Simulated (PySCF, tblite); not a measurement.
# C7H13B: geometry, infrared bands and NMR shifts

What infrared bands and NMR shifts should C7H13B (`BC(=C)C1CCCC1`) show?

The runs use tblite 0.8.0 and PySCF 2.14.0, with density-fitted response routines of our own; the level of theory stands in each step. All values are computed, except where a source is named. Atoms are numbered from 0 throughout.

### Step 1. The molecule as given

21 atoms, charge 0, multiplicity 1; geometry from: force field or distance geometry start.

Bonds of the start (Å): B0–C1 1.57, C1–C2 1.33, C1–C3 1.53, C3–C4 1.55, C4–C5 1.53, C5–C6 1.52, C6–C7 1.51, C7–C3 1.53, B0–H8 1.18, B0–H9 1.19, C2–H10 1.10, C2–H11 1.08, C3–H12 1.13, C4–H13 1.11, C4–H14 1.11, C5–H15 1.10, C5–H16 1.12, C6–H17 1.11, C6–H18 1.12, C7–H19 1.11, C7–H20 1.12.

### Step 2. Geometry optimisation with GFN2-xTB

Job settings and geometry (Å):

```
{"job": {"kind": "relax", "xc": "GFN2-xTB", "basis": "xTB"}, "charge": 0, "multiplicity": 1}
B     -2.624800     0.750200     1.192000
C     -1.558500     0.119200     0.229800
C     -1.949900    -0.554300    -0.851900
C     -0.076600     0.290800     0.556500
C      0.675200    -1.057100     0.669600
C      1.785000    -1.003000    -0.377300
C      2.019400     0.473600    -0.662600
C      0.667000     1.131300    -0.479600
H     -2.297000     1.349900     2.156300
H     -3.790500     0.641100     0.960900
H     -3.016800    -0.666000    -1.092400
H     -1.242400    -0.996400    -1.534600
H      0.026700     0.800800     1.556900
H      1.127500    -1.160500     1.673200
H      0.020200    -1.929900     0.489100
H      1.454000    -1.510200    -1.293900
H      2.718100    -1.487000     0.000200
H      2.418200     0.623300    -1.683500
H      2.733100     0.890000     0.091100
H      0.775400     2.182800    -0.142600
H      0.127900     1.128200    -1.457800
```

On the command line:

```console
$ OMP_NUM_THREADS=1 python probes_run.py task.json out
```

This one command runs all jobs of the session in turn.

Output:

```text
step      E/eV     max force
  0    -620.76812    1.143
  1    -620.85411    0.784
  2    -620.87502    0.380
  3    -620.88938    0.219
  4    -620.89419    0.120
  5    -620.89695    0.109
  6    -620.90008    0.133
  7    -620.90246    0.113
  8    -620.90438    0.095
  9    -620.90562    0.091
 10    -620.90683    0.085
 11    -620.90855    0.089
 12    -620.91120    0.135
 13    -620.91453    0.155
 14    -620.91771    0.120
 15    -620.92027    0.134
 16    -620.92247    0.123
 17    -620.92436    0.104
 18    -620.92562    0.070
 19    -620.92640    0.073
 20    -620.92708    0.060
 21    -620.92783    0.069
 22    -620.92855    0.065
 23    -620.92912    0.046
 24    -620.92958    0.040
 25    -620.93004    0.048
 26    -620.93048    0.052
 27    -620.93088    0.047
 28    -620.93126    0.047
 29    -620.93169    0.053
 30    -620.93220    0.055
 31    -620.93269    0.049
 32    -620.93308    0.039
 33    -620.93338    0.041
 34    -620.93362    0.048
 35    -620.93385    0.044
 36    -620.93405    0.028
 37    -620.93419    0.023
 38    -620.93426    0.013
 39    -620.93428    0.012
 40    -620.93430    0.009
```

Relaxation path: (not every step is listed)

```csv
step,energy from step 0 (eV),largest force (eV/Å)
0,0.0000,1.1435
1,-0.0860,0.7836
2,-0.1069,0.3799
3,-0.1213,0.2187
4,-0.1261,0.1197
5,-0.1288,0.1094
6,-0.1320,0.1332
7,-0.1343,0.1126
8,-0.1363,0.0947
10,-0.1387,0.0855
12,-0.1431,0.1352
14,-0.1496,0.1201
16,-0.1544,0.1234
18,-0.1575,0.0704
20,-0.1590,0.0596
22,-0.1604,0.0649
24,-0.1615,0.0401
26,-0.1624,0.0518
28,-0.1631,0.0470
30,-0.1641,0.0551
32,-0.1650,0.0391
34,-0.1655,0.0479
35,-0.1657,0.0440
36,-0.1659,0.0281
37,-0.1661,0.0235
38,-0.1661,0.0131
39,-0.1662,0.0116
40,-0.1662,0.0094
```

Close pairs (by a distance rule), those that changed most:

```csv
bond,before (Å),after (Å),change (Å)
C3–H12,1.128,1.092,-0.036
C5–H16,1.117,1.090,-0.027
C6–H18,1.118,1.091,-0.027
C7–H20,1.117,1.091,-0.026
B0–H9,1.193,1.169,-0.024
C2–H10,1.099,1.077,-0.022
B0–C1,1.569,1.547,-0.022
C7–H19,1.109,1.090,-0.020
```

The next job starts from the end point, and lists it.

### Step 3. Vibrational analysis with GFN2-xTB

Job settings and geometry (Å):

```
{"job": {"kind": "ir", "xc": "GFN2-xTB", "basis": "xTB"}, "charge": 0, "multiplicity": 1}
B     -2.623065     0.767440     1.199474
C     -1.555546     0.140121     0.272224
C     -1.923512    -0.556853    -0.811800
C     -0.078370     0.300576     0.570930
C      0.686352    -1.044502     0.659597
C      1.756813    -1.003552    -0.434353
C      2.047310     0.484744    -0.596232
C      0.656891     1.108666    -0.519244
H     -2.310338     1.365940     2.154729
H     -3.757245     0.637816     0.946536
H     -2.961036    -0.693485    -1.066460
H     -1.212094    -1.016972    -1.482364
H      0.024573     0.824792     1.523182
H      1.162068    -1.130976     1.637262
H      0.017325    -1.896641     0.542408
H      1.361819    -1.403618    -1.370104
H      2.641776    -1.580028    -0.166456
H      2.558835     0.717026    -1.529993
H      2.664111     0.835477     0.233115
H      0.686289     2.172439    -0.285638
H      0.148124     0.988533    -1.477285
```

Output:

```text
mode    cm-1     km/mol
  1      46.8      0.13
  2      57.2      0.14
  3     125.1      0.68
  4     202.3      0.13
  5     260.4      0.15
  6     285.6      0.31
  7     317.3      0.04
  8     458.7      0.06
  9     474.8      0.49
 10     551.3      4.19
 11     620.9      0.27
 12     684.6      0.53
 13     770.7      7.17
 14     826.3    156.08
 15     846.8      4.67
 16     863.7      5.99
 17     875.6      2.19
 18     930.6     12.36
 19     931.8     29.47
 20     962.2      1.51
 21     979.0      0.98
 22     997.4      3.70
 23    1005.7      0.74
 24    1060.9      0.69
 25    1101.6      0.05
 26    1113.0      0.09
 27    1151.0      2.41
 28    1161.4      4.90
 29    1174.4     20.74
 30    1214.9      0.87
 31    1224.9      0.49
 32    1249.0     60.78
 33    1284.5      2.24
 34    1302.5      0.36
 35    1309.7      1.36
 36    1317.4      1.45
 37    1323.0      1.15
 38    1342.3      3.03
 39    1408.9      7.90
 40    1488.6      0.11
 41    1490.3      0.11
 42    1497.5      0.26
 43    1509.6      0.46
 44    1628.6     46.58
 45    2637.6    125.62
 46    2667.6    141.78
 47    2960.9      9.39
 48    2968.3      0.77
 49    2976.1      1.19
 50    2982.9      0.29
 51    2993.2    132.92
 52    2998.7     62.39
 53    3001.4     59.24
 54    3006.1    111.43
 55    3006.9     35.64
 56    3070.6     28.91
 57    3114.9     38.42
```

The strongest bands and the atoms that carry them (share of the mass-weighted mode):

```csv
cm⁻¹,km/mol,atoms
826,156.1,"H8 32 %, H9 30 %, B0 27 %"
1249,60.8,"C1 22 %, H12 20 %, B0 19 %, H8 16 %"
2638,125.6,"H8 54 %, H9 42 %"
2668,141.8,"H9 50 %, H8 39 %, B0 11 %"
2993,132.9,"H18 26 %, H15 18 %, H13 17 %, H20 17 %"
2999,62.4,"H17 39 %, H16 25 %, H14 17 %"
3001,59.2,"H14 25 %, H19 23 %, H17 19 %, H16 16 %"
3006,111.4,"H19 42 %, H14 24 %"
```

### Step 4. NMR shieldings: PBE0/pcSseg-1

Settings changed since step 3:

```diff
@@ -1,2 +1,2 @@
-{"job": {"kind": "ir", "xc": "GFN2-xTB", "basis": "xTB"}, "charge": 0, "multiplicity": 1}
+{"job": {"kind": "nmr", "xc": "PBE0", "basis": "pcSseg-1"}, "charge": 0, "multiplicity": 1}
 B     -2.623065     0.767440     1.199474
```

Method: GIAO PBE0/pcSseg-1 NMR shielding, non-relativistic, gas phase.

Output:

```text
coarse grid: 16752 points
cycle   1  E = -298.8588119378  dE =  8.232e-01  |g| = 4.126e-01  |ddm| = 3.949e+00
cycle   2  E = -298.8450452376  dE =  1.377e-02  |g| = 4.880e-01  |ddm| = 8.797e-01
cycle   3  E = -298.9082082449  dE = -6.316e-02  |g| = 7.787e-02  |ddm| = 5.272e-01
cycle   4  E = -298.9093269239  dE = -1.119e-03  |g| = 3.809e-02  |ddm| = 8.782e-02
cycle   5  E = -298.9096664788  dE = -3.396e-04  |g| = 1.185e-02  |ddm| = 4.009e-02
cycle   6  E = -298.9097056192  dE = -3.914e-05  |g| = 2.345e-03  |ddm| = 1.465e-02
cycle   7  E = -298.9097069598  dE = -1.341e-06  |g| = 4.874e-04  |ddm| = 2.276e-03
final grid: 159504 points
cycle   8  E = -298.9591045249  dE = -6.486e-05  |g| = 9.204e-03  |ddm| = 4.260e-02
cycle   9  E = -298.9590960777  dE =  8.447e-06  |g| = 1.099e-02  |ddm| = 1.886e-02
cycle  10  E = -298.9591275001  dE = -3.142e-05  |g| = 9.095e-04  |ddm| = 1.058e-02
cycle  11  E = -298.9591277066  dE = -2.065e-07  |g| = 2.022e-04  |ddm| = 1.200e-03
cycle  12  E = -298.9591277152  dE = -8.658e-09  |g| = 8.038e-05  |ddm| = 2.438e-04
cycle  13  E = -298.9591277167  dE = -1.475e-09  |g| = 2.648e-05  |ddm| = 9.812e-05
cycle  14  E = -298.9591277169  dE = -1.884e-10  |g| = 9.422e-06  |ddm| = 3.253e-05
converged SCF energy = -298.9591277169

GIAO shielding tensors (ppm)
atom      isotropic    diamagn.    paramagn.     s11        s22        s33       span
  0 B       23.867     191.909    -168.042    -26.275    -15.699    113.576    139.851
  1 C        5.198     254.584    -249.386   -107.835    -52.857    176.285    284.119
  2 C       27.832     256.160    -228.328    -88.381     19.384    152.492    240.872
  3 C      138.106     248.256    -110.149    116.762    141.731    155.826     39.064
  4 C      144.166     247.722    -103.555    111.734    148.538    172.226     60.492
  5 C      154.342     248.814     -94.473    131.485    162.203    169.337     37.852
  6 C      153.517     249.734     -96.217    127.359    163.873    169.318     41.960
  7 C      139.373     247.193    -107.820    111.191    141.712    165.215     54.024
  8 H       24.675      30.300      -5.624     18.004     27.224     28.797     10.793
  9 H       24.778      29.406      -4.628     19.133     27.548     27.655      8.522
 10 H       24.947      29.973      -5.026     22.639     24.703     27.499      4.860
 11 H       24.628      33.085      -8.457     18.474     24.101     31.311     12.837
 12 H       28.530      34.468      -5.937     24.161     25.901     35.530     11.369
 13 H       29.494      31.618      -2.123     24.551     28.180     35.752     11.201
 14 H       30.197      32.139      -1.941     26.622     28.670     35.301      8.680
 15 H       29.997      31.323      -1.326     25.808     27.916     36.268     10.460
 16 H       29.757      29.623       0.134     25.351     26.847     37.073     11.722
 17 H       29.755      29.748       0.007     25.367     26.811     37.086     11.719
 18 H       30.183      30.904      -0.721     25.744     27.665     37.140     11.396
 19 H       29.254      31.183      -1.929     25.322     27.661     34.778      9.456
 20 H       30.519      32.392      -1.873     26.624     29.502     35.432      8.808
```

Run time: 71 s. Hardware: 1 thread of Arm Neoverse N1, shared host; peak memory 0.9 GiB.

The references, computed at this level on geometries of the same kind, shield at (ppm): 1H TMS 31.72, 13C TMS 186.9, 11B BF3·OEt2 100.1. Their shielding less the atom's gives the shift. The references are single molecules in the gas phase. Atoms listed in one row are averaged.

```csv
atoms,environment,σ (ppm),δ (ppm),δ scaled to CDCl3
C1,fully substituted alkene carbon,5.2,181.7,175.5
C2,terminal =CH2 carbon,27.8,159.1,153.4
C3,allylic sp3 CH,138.1,48.8,45.7
"C4, C7",sp3 CH2 in a ring,141.8,45.2,42.2
"C5, C6",sp3 CH2 in a ring,153.9,33.0,30.3
H11,hydrogen on a terminal =CH2 carbon,24.63,7.09,6.79
"H8, H9",hydrogen on a boron bonded to C,24.73,6.99,–
H10,hydrogen on a terminal =CH2 carbon,24.95,6.77,6.49
H12,hydrogen on an allylic sp3 CH,28.53,3.19,3.11
"H13, H19",hydrogen on an sp3 CH2 in a ring,29.37,2.34,2.31
"H15, H17",hydrogen on an sp3 CH2 in a ring,29.88,1.84,1.84
"H16, H18",hydrogen on an sp3 CH2 in a ring,29.97,1.75,1.75
"H14, H20",hydrogen on an sp3 CH2 in a ring,30.36,1.36,1.39
B0,"boron bonded to C, 2 H",23.9,76.2,–
```

The scaled column applies a straight-line fit of computed shieldings to shifts measured in CDCl3 (root-mean-square error 0.16 ppm for H, 1.9 ppm for C).

The run also stored atomic charges by several schemes (e):

```csv
atoms,Mulliken,IAO,Hirshfeld,ESP fit
B0,0.24,0.00,0.13,0.28
C1,-0.42,-0.11,-0.06,-0.16
C2,-0.04,-0.23,-0.05,-0.37
C3,-0.27,-0.12,-0.02,0.27
"C4, C7",-0.14,-0.26,-0.07,-0.16
"C5, C6",-0.22,-0.26,-0.07,-0.04
```

Mayer bond orders: B0–C1 1.04, C1–C2 1.87, C1–C3 1.01, C3–C4 1.00, C4–C5 1.03, C5–C6 1.03, C6–C7 1.03, C7–C3 0.99.

Ring of atoms C3, C4, C5, C6, C7: NICS(0) -4.6, NICS(1) -3.3, NICS(1)zz -4.5 ppm (means of both faces).

### Step 5. Summary of results

| quantity | value |
| --- | --- |
| strongest single infrared mode (GFN2-xTB) | 826 cm⁻¹, 156 km/mol |
| zero-point energy (GFN2-xTB) | 114.1 kcal/mol |
| 13C shifts against TMS (PBE0/pcSseg-1, means over atoms taken as alike) | 181.7, 159.1, 48.8, 45.2, 33.0 ppm |
| 1H shifts against TMS (PBE0/pcSseg-1, means over atoms taken as alike) | 7.09, 6.99, 6.77, 3.19, 2.34, 1.84, 1.75, 1.36 ppm |
| 11B shifts against BF3·OEt2 (PBE0/pcSseg-1) | 76.2 ppm |

**Reading.** Relaxing lowered the energy by 0.166 eV in 40 steps; the close pair that moved most is C3–H12, from 1.128 to 1.092 Å. All 57 modes are real, so the xTB geometry is a minimum. The strongest single mode, at 826 cm⁻¹, has its largest shares on H8, H9 and B0 (the list is cut at 3 atoms). GFN2-xTB is a fitted tight-binding method: band positions and strengths are rough. Its intensities can rank the bands wrongly. At PBE0/pcSseg-1: The largest span, 284 ppm, is at C1, where the paramagnetic term is -249 ppm.
